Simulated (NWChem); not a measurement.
System: 2,3,3,3-tetrafluoropropene (C₃H₂F₄); SMILES C=C(F)C(F)(F)F

```xyz
9

C     -1.2579     1.5822     0.0008
C     -0.1147     0.9128     0.0003
F      1.0736     1.5019    -0.0014
C      0.0216    -0.5880     0.0000
F      0.6808    -1.0020    -1.0814
F      0.7034    -1.0001     1.0679
F     -1.1712    -1.1760     0.0128
H     -2.2040     1.0433     0.0024
H     -1.2557     2.6732    -0.0001
```
Atoms are numbered in this order, from 1.

All runs: NWChem. Pople sets run with spherical d functions. Geometry: optimised at PBE0/def2-SVP. Static field.

```json
[
 {"level": "PBE/6-31G*", "basis functions": "102", "isotropic polarisability (bohr³)": "32.3", "anisotropy (bohr³)": "19.9", "relative time": "1"},
 {"level": "PBE/6-31+G*", "basis functions": "130", "isotropic polarisability (bohr³)": "40.2", "anisotropy (bohr³)": "17.1", "relative time": "2"},
 {"level": "PBE/def2-SVP", "basis functions": "108", "isotropic polarisability (bohr³)": "32.4", "anisotropy (bohr³)": "18.6", "relative time": "1"},
 {"level": "PBE/def2-SVPD", "basis functions": "168", "isotropic polarisability (bohr³)": "42.6", "anisotropy (bohr³)": "16.2", "relative time": "4"},
 {"level": "PBE/aug-cc-pVDZ", "basis functions": "179", "isotropic polarisability (bohr³)": "43.1", "anisotropy (bohr³)": "16.2", "relative time": "6"}
]
```

Times are rough ratios from one shared machine.
